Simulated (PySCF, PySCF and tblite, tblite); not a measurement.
# 2-vinylaniline (C₈H₉N): a path driven as rotation about a bond, and NMR exchange, part 2 of 3

PySCF and tblite. Atoms count from 0.

### 12 Shieldings, end: PBE0/pcSseg-1

Job settings and geometry (Å):

```
{"job": {"kind": "nmr", "xc": "PBE0", "basis": "pcSseg-1", "pop": false}, "charge": 0, "multiplicity": 1}
C     -1.199624    -2.430776     0.398513
C     -0.796239    -1.626409    -0.578147
C     -0.270590    -0.271099    -0.428105
C     -0.595084     0.668251    -1.405536
C     -0.175367     1.980529    -1.323402
C      0.611196     2.375985    -0.252811
C      0.980215     1.456256     0.706090
C      0.554298     0.128368     0.640606
N      0.932232    -0.751052     1.636621
H     -1.193858    -2.130340     1.432334
H     -1.599040    -3.409175     0.187964
H     -0.898346    -1.956462    -1.606202
H     -1.210415     0.354125    -2.237232
H     -0.454340     2.689901    -2.087696
H      0.949345     3.398833    -0.174011
H      1.611413     1.757262     1.531257
H      0.930503    -1.726262     1.378437
H      1.736375    -0.465120     2.173799
```

Log:

```text
coarse grid: 15336 points
cycle   1  E = -364.4139806238  dE =  1.593e+00  |g| = 4.535e-01  |ddm| = 4.192e+00
cycle   2  E = -364.4153060529  dE = -1.325e-03  |g| = 4.663e-01  |ddm| = 1.048e+00
cycle   3  E = -364.4694288016  dE = -5.412e-02  |g| = 7.177e-02  |ddm| = 4.845e-01
cycle   4  E = -364.4703155642  dE = -8.868e-04  |g| = 4.335e-02  |ddm| = 1.154e-01
cycle   5  E = -364.4708341516  dE = -5.186e-04  |g| = 6.038e-03  |ddm| = 5.626e-02
cycle   6  E = -364.4708419080  dE = -7.756e-06  |g| = 2.319e-03  |ddm| = 7.305e-03
final grid: 149008 points
cycle   7  E = -364.5210856407  dE = -3.815e-05  |g| = 9.008e-03  |ddm| = 5.423e-02
cycle   8  E = -364.5210782420  dE =  7.399e-06  |g| = 1.070e-02  |ddm| = 2.005e-02
cycle   9  E = -364.5211047560  dE = -2.651e-05  |g| = 1.983e-03  |ddm| = 1.141e-02
cycle  10  E = -364.5211057794  dE = -1.023e-06  |g| = 2.979e-04  |ddm| = 2.039e-03
cycle  11  E = -364.5211057985  dE = -1.915e-08  |g| = 1.332e-04  |ddm| = 3.753e-04
cycle  12  E = -364.5211058026  dE = -4.104e-09  |g| = 2.501e-05  |ddm| = 1.486e-04
cycle  13  E = -364.5211058028  dE = -1.329e-10  |g| = 7.943e-06  |ddm| = 3.297e-05
converged SCF energy = -364.5211058028

GIAO shielding tensors (ppm)
atom      isotropic    diamagn.    paramagn.     s11        s22        s33       span
  0 C       64.268     256.402    -192.135    -50.806     72.780    170.828    221.634
  1 C       41.125     253.128    -212.002    -74.673     53.644    144.405    219.078
  2 C       61.024     257.901    -196.877    -13.216     29.890    166.399    179.615
  3 C       50.491     250.802    -200.311    -52.333     39.134    164.672    217.004
  4 C       64.612     253.832    -189.220    -39.474     56.521    176.789    216.263
  5 C       52.655     253.565    -200.911    -56.526     39.362    175.128    231.654
  6 C       68.001     253.981    -185.980    -21.289     64.638    160.655    181.943
  7 C       37.048     250.507    -213.458    -45.025      2.541    153.629    198.654
  8 N      187.676     319.911    -132.235    134.633    182.945    245.450    110.816
  9 H       25.721      32.923      -7.202     22.086     24.719     30.358      8.272
 10 H       25.909      28.617      -2.708     22.594     25.845     29.287      6.693
 11 H       24.687      31.142      -6.455     22.074     24.011     27.976      5.902
 12 H       24.476      32.252      -7.776     21.125     23.904     28.399      7.274
 13 H       24.793      30.163      -5.369     21.621     25.869     26.890      5.268
 14 H       24.384      29.724      -5.340     21.294     25.048     26.811      5.517
 15 H       24.893      31.744      -6.851     21.162     24.705     28.812      7.650
 16 H       27.312      34.220      -6.909     19.289     28.158     34.488     15.199
 17 H       28.362      32.335      -3.973     21.118     27.443     36.525     15.408
```

Run time: 26 s. Hardware: 1 thread of AMD EPYC 7B13, shared host; peak memory 0.88 GiB.

In short: HOMO -5.85 eV, LUMO -0.70 eV; dipole 1.52 D.

### 13 Single-point energy, saddle of leg 1: PBE0/pcSseg-1

Job settings and geometry (Å):

```
{"job": {"kind": "sp", "xc": "PBE0", "basis": "pcSseg-1", "pop": false}, "charge": 0, "multiplicity": 1}
C     -0.643988    -2.641296    -0.394759
C     -1.173176    -1.472031    -0.080861
C     -0.452388    -0.185687    -0.201493
C     -0.532270     0.552804    -1.371273
C      0.131444     1.761040    -1.499738
C      0.885715     2.239860    -0.442492
C      0.977875     1.515301     0.729726
C      0.313521     0.298236     0.869127
N      0.349462    -0.389423     2.068905
H      0.365650    -2.720835    -0.765356
H     -1.194000    -3.563529    -0.304431
H     -2.190869    -1.409874     0.288184
H     -1.121828     0.167427    -2.191138
H      0.060525     2.322550    -2.418887
H      1.409048     3.180673    -0.531390
H      1.568968     1.886846     1.555302
H      0.123712    -1.370434     2.013728
H      1.122600    -0.171629     2.676846
```

Log:

```text
coarse grid: 15336 points
cycle   1  E = -364.4087205972  dE =  1.584e+00  |g| = 4.558e-01  |ddm| = 4.181e+00
cycle   2  E = -364.4099492940  dE = -1.229e-03  |g| = 4.687e-01  |ddm| = 1.060e+00
cycle   3  E = -364.4645609183  dE = -5.461e-02  |g| = 7.461e-02  |ddm| = 4.955e-01
cycle   4  E = -364.4655428003  dE = -9.819e-04  |g| = 4.400e-02  |ddm| = 1.173e-01
cycle   5  E = -364.4660705004  dE = -5.277e-04  |g| = 7.439e-03  |ddm| = 5.856e-02
cycle   6  E = -364.4660816663  dE = -1.117e-05  |g| = 3.067e-03  |ddm| = 8.568e-03
cycle   7  E = -364.4660838270  dE = -2.161e-06  |g| = 8.195e-04  |ddm| = 3.302e-03
final grid: 149008 points
cycle   8  E = -364.5176480365  dE = -3.956e-05  |g| = 8.479e-03  |ddm| = 5.185e-02
cycle   9  E = -364.5176467359  dE =  1.301e-06  |g| = 8.990e-03  |ddm| = 1.821e-02
cycle  10  E = -364.5176659508  dE = -1.921e-05  |g| = 1.256e-03  |ddm| = 9.118e-03
cycle  11  E = -364.5176663602  dE = -4.094e-07  |g| = 2.902e-04  |ddm| = 1.582e-03
cycle  12  E = -364.5176663816  dE = -2.137e-08  |g| = 8.239e-05  |ddm| = 3.623e-04
cycle  13  E = -364.5176663830  dE = -1.388e-09  |g| = 3.190e-05  |ddm| = 9.504e-05
cycle  14  E = -364.5176663832  dE = -2.206e-10  |g| = 1.026e-05  |ddm| = 3.645e-05
converged SCF energy = -364.5176663832
```

It took 13 s on 1 thread of AMD EPYC 7B13, shared host; peak memory 0.69 GiB.

Key values: HOMO -5.85 eV, LUMO -0.10 eV; dipole 1.72 D.

Single-point energy, minimum 1: PBE0/pcSseg-1:

Job settings and geometry (Å):

```
{"job": {"kind": "sp", "xc": "PBE0", "basis": "pcSseg-1", "pop": false}, "charge": 0, "multiplicity": 1}
C     -0.637643    -2.667157     0.028608
C     -1.119981    -1.493493    -0.363143
C     -0.425715    -0.208084    -0.323943
C     -0.663974     0.695300    -1.358524
C     -0.027258     1.918307    -1.419730
C      0.857567     2.273734    -0.413715
C      1.080687     1.414354     0.641387
C      0.452284     0.169582     0.709824
N      0.726046    -0.666807     1.774565
H      0.364685    -2.783061     0.404239
H     -1.220770    -3.568914    -0.061437
H     -2.109459    -1.454355    -0.805668
H     -1.354762     0.411547    -2.140441
H     -0.220673     2.591903    -2.240781
H      1.362941     3.227858    -0.444543
H      1.754237     1.698440     1.438525
H      0.015170    -1.351524     1.983261
H      1.113930    -0.210504     2.585947
```

Log:

```text
coarse grid: 15336 points
cycle   1  E = -364.4137081204  dE =  1.593e+00  |g| = 4.534e-01  |ddm| = 4.194e+00
cycle   2  E = -364.4150363205  dE = -1.328e-03  |g| = 4.663e-01  |ddm| = 1.048e+00
cycle   3  E = -364.4691488999  dE = -5.411e-02  |g| = 7.177e-02  |ddm| = 4.845e-01
cycle   4  E = -364.4700360756  dE = -8.872e-04  |g| = 4.333e-02  |ddm| = 1.154e-01
cycle   5  E = -364.4705540461  dE = -5.180e-04  |g| = 6.037e-03  |ddm| = 5.626e-02
cycle   6  E = -364.4705618071  dE = -7.761e-06  |g| = 2.315e-03  |ddm| = 7.301e-03
final grid: 149008 points
cycle   7  E = -364.5211080617  dE = -3.916e-05  |g| = 8.945e-03  |ddm| = 5.310e-02
cycle   8  E = -364.5211017991  dE =  6.263e-06  |g| = 1.043e-02  |ddm| = 1.953e-02
cycle   9  E = -364.5211269830  dE = -2.518e-05  |g| = 1.900e-03  |ddm| = 1.103e-02
cycle  10  E = -364.5211279136  dE = -9.307e-07  |g| = 3.096e-04  |ddm| = 1.971e-03
cycle  11  E = -364.5211279348  dE = -2.119e-08  |g| = 1.338e-04  |ddm| = 3.879e-04
cycle  12  E = -364.5211279390  dE = -4.157e-09  |g| = 2.552e-05  |ddm| = 1.518e-04
cycle  13  E = -364.5211279391  dE = -1.399e-10  |g| = 8.008e-06  |ddm| = 3.402e-05
converged SCF energy = -364.5211279391
```

Wall time 13 s (1 thread of AMD EPYC 7B13, shared host); peak memory 0.67 GiB.

This run: HOMO -5.85 eV, LUMO -0.70 eV; dipole 1.52 D.

### 14 Barriers, rates and exchange

Job settings and geometry (Å):

```
{"job": {"smiles": "C=Cc1ccccc1N", "charge": 0, "mult": 1, "motion": "rotation", "what": "aryl carbonyl or vinyl", "atoms": [2, 1], "drives": [{"terms": [["t", [3, 2, 1, 0], 0.25], ["t", [3, 2, 1, 11], 0.25], ["t", [7, 2, 1, 0], 0.25], ["t", [7, 2, 1, 11], 0.25]], "by": 180, "n": 12}], "study": "path", "level": {"kind": "nmr", "xc": "PBE0", "basis": "pcSseg-1"}, "fields": [80, 360, 900], "first": 3, "seed": 747, "kind": "path"}, "charge": 0, "multiplicity": 1}
C     -0.994011    -2.550914    -0.857044
C     -0.926617    -1.603304     0.069178
C     -0.289654    -0.299314    -0.104977
C     -0.283059     0.330146    -1.346677
C      0.276582     1.580714    -1.522120
C      0.843740     2.232521    -0.439009
C      0.858318     1.625835     0.800321
C      0.303886     0.360505     0.988405
N      0.307130    -0.203310     2.251028
H     -0.541184    -2.435803    -1.827454
H     -1.496977    -3.485549    -0.675065
H     -1.381231    -1.777611     1.037264
H     -0.751230    -0.167738    -2.182646
H      0.263023     2.049742    -2.494365
H      1.279616     3.213314    -0.560406
H      1.306263     2.129618     1.646045
H      0.271028    -1.207942     2.297476
H      0.945618     0.215405     2.908389
```

Log:

```text
stationary points (kcal/mol above the start)
  n  kind          group   xTB      DFT    lowest mode
  0  minimum      C1       0.00     0.00      89.4
  1  saddle       C1       2.17     2.22     -94.4
  2  intermediate C1       0.01    -0.01     110.6
  3  saddle       C1       2.93     2.44    -166.5
  4  minimum      C1       0.01     0.01     110.6

GFN2-xTB energies: T/K, barrier G, reaction G (kcal/mol), k forward, k back (1/s)
 150.00     2.80     0.22   2.46e+08   5.21e+08
 200.00     2.89     0.25   2.63e+09   4.88e+09
 250.00     2.99     0.27    1.1e+10   1.88e+10
 298.15     3.09     0.29   2.78e+10   4.53e+10
 350.00     3.21     0.32   5.68e+10   8.94e+10
 400.00     3.33     0.34   9.54e+10   1.46e+11
 500.00     3.60     0.39   1.98e+11   2.92e+11

PBE0/pcSseg-1 + D3(BJ) energies: T/K, barrier G, reaction G (kcal/mol), k forward, k back (1/s)
 150.00     2.31     0.22   1.02e+09   2.13e+09
 200.00     2.40     0.24   7.06e+09    1.3e+10
 250.00     2.49     0.26   2.31e+10   3.92e+10
 298.15     2.60     0.29   5.01e+10   8.13e+10
 350.00     2.72     0.31   9.19e+10   1.44e+11
 400.00     2.84     0.34   1.43e+11   2.18e+11
 500.00     3.11     0.38   2.68e+11   3.95e+11
```

Barriers by level (kcal/mol; entropies in cal/(mol K)). Zero-point and thermal terms come from xTB in every row. ΔG‡ leaves symmetry out; the rate counts one path and all 2 saddles; effective ΔG‡, where given, is the barrier that would give that rate by Eyring's equation alone:

| level | ΔE‡ | with zero-point | ΔH‡ | ΔS‡ | ΔG‡ (298 K) | ΔE of reaction | k at 298 K (1/s) | effective ΔG‡ |
| --- | --- | --- | --- | --- | --- | --- | --- | --- |
| GFN2-xTB | 2.93 | 2.65 | 2.26 | -2.8 | 3.09 | 0.01 | 2.8e+10 | 3.21 |
| PBE0/pcSseg-1 + D3(BJ) | 2.44 | 2.16 | 1.77 | -2.8 | 2.60 | 0.01 | 5e+10 | 2.86 |

Sites that the driver pairs across this motion, and where their lines would merge (no couplings; faster rotations or exchange between molecules can average them sooner):

```csv
nucleus,sites: shielding (ppm),proton frequency (MHz),spread (Hz),coalescence (K),lines at 298 K
$^{13}$C,C1: 46.6; C1 (end): 41.1,900,1238,51,–
$^{1}$H,H16: 28.20; H16 (end): 27.31,900,798,50,–
$^{13}$C,C3: 54.0; C3 (end): 50.5,900,789,50,–
$^{13}$C,C0: 66.0; C0 (end): 64.3,900,382,48,–
$^{1}$H,H12: 24.08; H12 (end): 24.48,900,358,48,–
$^{15}$N,N8: 191.3; N8 (end): 187.7,900,332,48,–
$^{1}$H,H10: 26.19; H10 (end): 25.91,900,249,47,–
$^{13}$C,C5: 51.7; C5 (end): 52.7,900,216,47,–
```

Rows that set an atom against itself at the end compare its shielding in the two forms.

### 15 Shieldings, start: B97-D/pcSseg-1

Job settings and geometry (Å):

```
{"job": {"kind": "nmr", "xc": "B97-D", "basis": "pcSseg-1", "pop": false}, "charge": 0, "multiplicity": 1}
C     -0.994011    -2.550914    -0.857044
C     -0.926617    -1.603304     0.069178
C     -0.289654    -0.299314    -0.104977
C     -0.283059     0.330146    -1.346677
C      0.276582     1.580714    -1.522120
C      0.843740     2.232521    -0.439009
C      0.858318     1.625835     0.800321
C      0.303886     0.360505     0.988405
N      0.307130    -0.203310     2.251028
H     -0.541184    -2.435803    -1.827454
H     -1.496977    -3.485549    -0.675065
H     -1.381231    -1.777611     1.037264
H     -0.751230    -0.167738    -2.182646
H      0.263023     2.049742    -2.494365
H      1.279616     3.213314    -0.560406
H      1.306263     2.129618     1.646045
H      0.271028    -1.207942     2.297476
H      0.945618     0.215405     2.908389
```

Log:

```text
coarse grid: 15336 points
cycle   1  E = -364.5192717576  dE =  1.229e+00  |g| = 6.235e-01  |ddm| = 4.351e+00
cycle   2  E = -364.4303054297  dE =  8.897e-02  |g| = 8.563e-01  |ddm| = 1.613e+00
cycle   3  E = -364.6211891648  dE = -1.909e-01  |g| = 1.507e-01  |ddm| = 1.045e+00
cycle   4  E = -364.6268709574  dE = -5.682e-03  |g| = 5.787e-02  |ddm| = 2.180e-01
cycle   5  E = -364.6278167307  dE = -9.458e-04  |g| = 1.424e-02  |ddm| = 8.781e-02
cycle   6  E = -364.6278528091  dE = -3.608e-05  |g| = 7.618e-03  |ddm| = 1.694e-02
cycle   7  E = -364.6278665809  dE = -1.377e-05  |g| = 2.787e-03  |ddm| = 8.694e-03
cycle   8  E = -364.6278687075  dE = -2.127e-06  |g| = 4.041e-04  |ddm| = 3.006e-03
final grid: 149008 points
cycle   9  E = -364.6718462336  dE = -1.404e-04  |g| = 8.461e-03  |ddm| = 7.859e-02
cycle  10  E = -364.6718287276  dE =  1.751e-05  |g| = 1.163e-02  |ddm| = 2.036e-02
cycle  11  E = -364.6718609964  dE = -3.227e-05  |g| = 3.082e-03  |ddm| = 1.467e-02
cycle  12  E = -364.6718636157  dE = -2.619e-06  |g| = 7.092e-04  |ddm| = 3.667e-03
cycle  13  E = -364.6718637299  dE = -1.142e-07  |g| = 2.549e-04  |ddm| = 7.937e-04
cycle  14  E = -364.6718637463  dE = -1.635e-08  |g| = 8.105e-05  |ddm| = 3.587e-04
cycle  15  E = -364.6718637479  dE = -1.675e-09  |g| = 3.289e-05  |ddm| = 1.153e-04
cycle  16  E = -364.6718637482  dE = -2.815e-10  |g| = 7.683e-06  |ddm| = 3.586e-05
converged SCF energy = -364.6718637482

GIAO shielding tensors (ppm)
atom      isotropic    diamagn.    paramagn.     s11        s22        s33       span
  0 C       67.895     254.161    -186.266    -27.965     69.788    161.864    189.829
  1 C       47.602     253.376    -205.774    -65.731     53.519    155.018    220.749
  2 C       59.614     258.372    -198.758     -6.498     25.095    160.245    166.743
  3 C       55.926     251.481    -195.555    -41.821     46.103    163.496    205.316
  4 C       64.610     253.569    -188.958    -33.369     58.259    168.942    202.311
  5 C       53.483     252.976    -199.492    -50.699     44.185    166.964    217.663
  6 C       69.256     254.297    -185.041    -13.726     67.652    153.842    167.568
  7 C       39.173     253.303    -214.130    -38.653     11.413    144.759    183.412
  8 N      183.896     317.732    -133.836    154.783    159.191    237.713     82.931
  9 H       26.117      33.305      -7.187     22.956     25.104     30.292      7.336
 10 H       26.540      28.486      -1.947     24.466     25.239     29.914      5.447
 11 H       24.979      32.518      -7.539     22.092     23.328     29.518      7.426
 12 H       24.489      33.958      -9.470     20.813     23.910     28.743      7.930
 13 H       25.145      30.835      -5.690     22.141     25.957     27.339      5.198
 14 H       24.734      29.984      -5.249     21.900     25.169     27.134      5.234
 15 H       25.367      31.852      -6.485     21.950     25.120     29.031      7.081
 16 H       28.295      33.809      -5.513     20.210     28.977     35.699     15.489
 17 H       28.388      31.738      -3.350     21.804     27.503     35.857     14.053
```

Wall time 47 s (1 thread of AMD EPYC 7B13, shared host); peak memory 0.71 GiB.

In short: HOMO -4.80 eV, LUMO -1.51 eV; dipole 1.78 D.

### 16 Single-point energy, saddle of leg 2: B97-D/pcSseg-1

Job settings and geometry (Å):

```
{"job": {"kind": "sp", "xc": "B97-D", "basis": "pcSseg-1", "pop": false}, "charge": 0, "multiplicity": 1}
C     -1.003301    -2.639230     0.249466
C     -0.920264    -1.569623    -0.536948
C     -0.303720    -0.258214    -0.371963
C     -0.621076     0.681354    -1.360801
C     -0.131546     1.969293    -1.356356
C      0.722257     2.363238    -0.337656
C      1.062236     1.463388     0.647046
C      0.569654     0.153726     0.657692
N      1.036643    -0.688904     1.637871
H     -0.585590    -2.737288     1.235702
H     -1.540644    -3.509775    -0.090011
H     -1.423638    -1.655773    -1.494772
H     -1.286211     0.379289    -2.158137
H     -0.408961     2.660214    -2.137809
H      1.119223     3.367316    -0.311790
H      1.730981     1.763222     1.442907
H      0.492058    -1.498401     1.867547
H      1.491900    -0.243832     2.418012
```

Log:

```text
coarse grid: 15336 points
cycle   1  E = -364.5163592871  dE =  1.239e+00  |g| = 6.196e-01  |ddm| = 4.384e+00
cycle   2  E = -364.4321266984  dE =  8.423e-02  |g| = 8.416e-01  |ddm| = 1.547e+00
cycle   3  E = -364.6177305375  dE = -1.856e-01  |g| = 1.433e-01  |ddm| = 9.845e-01
cycle   4  E = -364.6228694656  dE = -5.139e-03  |g| = 5.551e-02  |ddm| = 2.056e-01
cycle   5  E = -364.6237727612  dE = -9.033e-04  |g| = 1.132e-02  |ddm| = 8.549e-02
cycle   6  E = -364.6237990251  dE = -2.626e-05  |g| = 5.589e-03  |ddm| = 1.481e-02
cycle   7  E = -364.6238060524  dE = -7.027e-06  |g| = 1.363e-03  |ddm| = 6.138e-03
final grid: 149008 points
cycle   8  E = -364.6685269637  dE = -1.390e-04  |g| = 9.040e-03  |ddm| = 8.428e-02
cycle   9  E = -364.6685020679  dE =  2.490e-05  |g| = 1.308e-02  |ddm| = 2.170e-02
cycle  10  E = -364.6685432808  dE = -4.121e-05  |g| = 3.581e-03  |ddm| = 1.602e-02
cycle  11  E = -364.6685471125  dE = -3.832e-06  |g| = 7.133e-04  |ddm| = 4.702e-03
cycle  12  E = -364.6685472387  dE = -1.262e-07  |g| = 3.025e-04  |ddm| = 1.077e-03
cycle  13  E = -364.6685472628  dE = -2.414e-08  |g| = 8.003e-05  |ddm| = 3.281e-04
cycle  14  E = -364.6685472644  dE = -1.576e-09  |g| = 3.431e-05  |ddm| = 1.084e-04
cycle  15  E = -364.6685472647  dE = -3.167e-10  |g| = 6.037e-06  |ddm| = 3.793e-05
converged SCF energy = -364.6685472647
```

Run time: 34 s. Hardware: 1 thread of AMD EPYC 7B13, shared host; peak memory 0.5 GiB.

This run: HOMO -4.82 eV, LUMO -1.52 eV; dipole 1.62 D.

### 17 Shieldings, end: B97-D/pcSseg-1

Job settings and geometry (Å):

```
{"job": {"kind": "nmr", "xc": "B97-D", "basis": "pcSseg-1", "pop": false}, "charge": 0, "multiplicity": 1}
C     -1.199624    -2.430776     0.398513
C     -0.796239    -1.626409    -0.578147
C     -0.270590    -0.271099    -0.428105
C     -0.595084     0.668251    -1.405536
C     -0.175367     1.980529    -1.323402
C      0.611196     2.375985    -0.252811
C      0.980215     1.456256     0.706090
C      0.554298     0.128368     0.640606
N      0.932232    -0.751052     1.636621
H     -1.193858    -2.130340     1.432334
H     -1.599040    -3.409175     0.187964
H     -0.898346    -1.956462    -1.606202
H     -1.210415     0.354125    -2.237232
H     -0.454340     2.689901    -2.087696
H      0.949345     3.398833    -0.174011
H      1.611413     1.757262     1.531257
H      0.930503    -1.726262     1.378437
H      1.736375    -0.465120     2.173799
```

Log:

```text
coarse grid: 15336 points
cycle   1  E = -364.5204354806  dE =  1.230e+00  |g| = 6.178e-01  |ddm| = 4.315e+00
cycle   2  E = -364.4379783541  dE =  8.246e-02  |g| = 8.391e-01  |ddm| = 1.540e+00
cycle   3  E = -364.6222806026  dE = -1.843e-01  |g| = 1.246e-01  |ddm| = 9.888e-01
cycle   4  E = -364.6257028310  dE = -3.422e-03  |g| = 6.166e-02  |ddm| = 1.914e-01
cycle   5  E = -364.6268228668  dE = -1.120e-03  |g| = 1.115e-02  |ddm| = 9.006e-02
cycle   6  E = -364.6268480181  dE = -2.515e-05  |g| = 5.359e-03  |ddm| = 1.429e-02
cycle   7  E = -364.6268544573  dE = -6.439e-06  |g| = 1.091e-03  |ddm| = 5.325e-03
final grid: 149008 points
cycle   8  E = -364.6711141224  dE = -1.373e-04  |g| = 9.065e-03  |ddm| = 7.529e-02
cycle   9  E = -364.6710927818  dE =  2.134e-05  |g| = 1.282e-02  |ddm| = 2.087e-02
cycle  10  E = -364.6711315059  dE = -3.872e-05  |g| = 2.829e-03  |ddm| = 1.501e-02
cycle  11  E = -364.6711336537  dE = -2.148e-06  |g| = 7.610e-04  |ddm| = 3.685e-03
cycle  12  E = -364.6711337920  dE = -1.383e-07  |g| = 3.125e-04  |ddm| = 1.041e-03
cycle  13  E = -364.6711338187  dE = -2.673e-08  |g| = 7.805e-05  |ddm| = 3.985e-04
cycle  14  E = -364.6711338202  dE = -1.463e-09  |g| = 3.548e-05  |ddm| = 1.146e-04
cycle  15  E = -364.6711338205  dE = -3.399e-10  |g| = 7.717e-06  |ddm| = 4.035e-05
converged SCF energy = -364.6711338205

GIAO shielding tensors (ppm)
atom      isotropic    diamagn.    paramagn.     s11        s22        s33       span
  0 C       66.471     255.801    -189.331    -39.563     73.747    165.229    204.792
  1 C       41.796     253.299    -211.503    -64.487     52.502    137.374    201.861
  2 C       60.544     257.864    -197.319     -7.200     29.336    159.497    166.697
  3 C       52.339     250.746    -198.407    -43.849     43.341    157.527    201.376
  4 C       65.053     253.205    -188.153    -32.975     59.013    169.121    202.095
  5 C       54.513     252.722    -198.209    -47.649     43.753    167.436    215.084
  6 C       68.456     254.098    -185.642    -15.213     67.003    153.578    168.790
  7 C       38.470     252.675    -214.205    -34.948      4.302    146.057    181.006
  8 N      180.387     318.676    -138.289    126.024    176.316    238.820    112.795
  9 H       26.036      33.624      -7.588     22.641     25.136     30.331      7.690
 10 H       26.265      28.664      -2.400     23.067     26.293     29.435      6.368
 11 H       24.963      31.476      -6.513     22.557     24.297     28.036      5.478
 12 H       24.873      32.674      -7.801     21.800     24.199     28.620      6.821
 13 H       25.157      30.301      -5.144     22.262     26.029     27.180      4.918
 14 H       24.792      29.871      -5.078     21.918     25.359     27.100      5.183
 15 H       25.276      32.092      -6.816     21.860     24.917     29.051      7.191
 16 H       27.363      34.402      -7.039     19.638     28.419     34.032     14.394
 17 H       28.553      32.299      -3.746     21.677     27.821     36.161     14.484
```

Wall time 45 s (1 thread of AMD EPYC 7B13, shared host); peak memory 0.71 GiB.

In short: HOMO -4.79 eV, LUMO -1.45 eV; dipole 1.57 D.

(Part 2 of 3 ends here.)
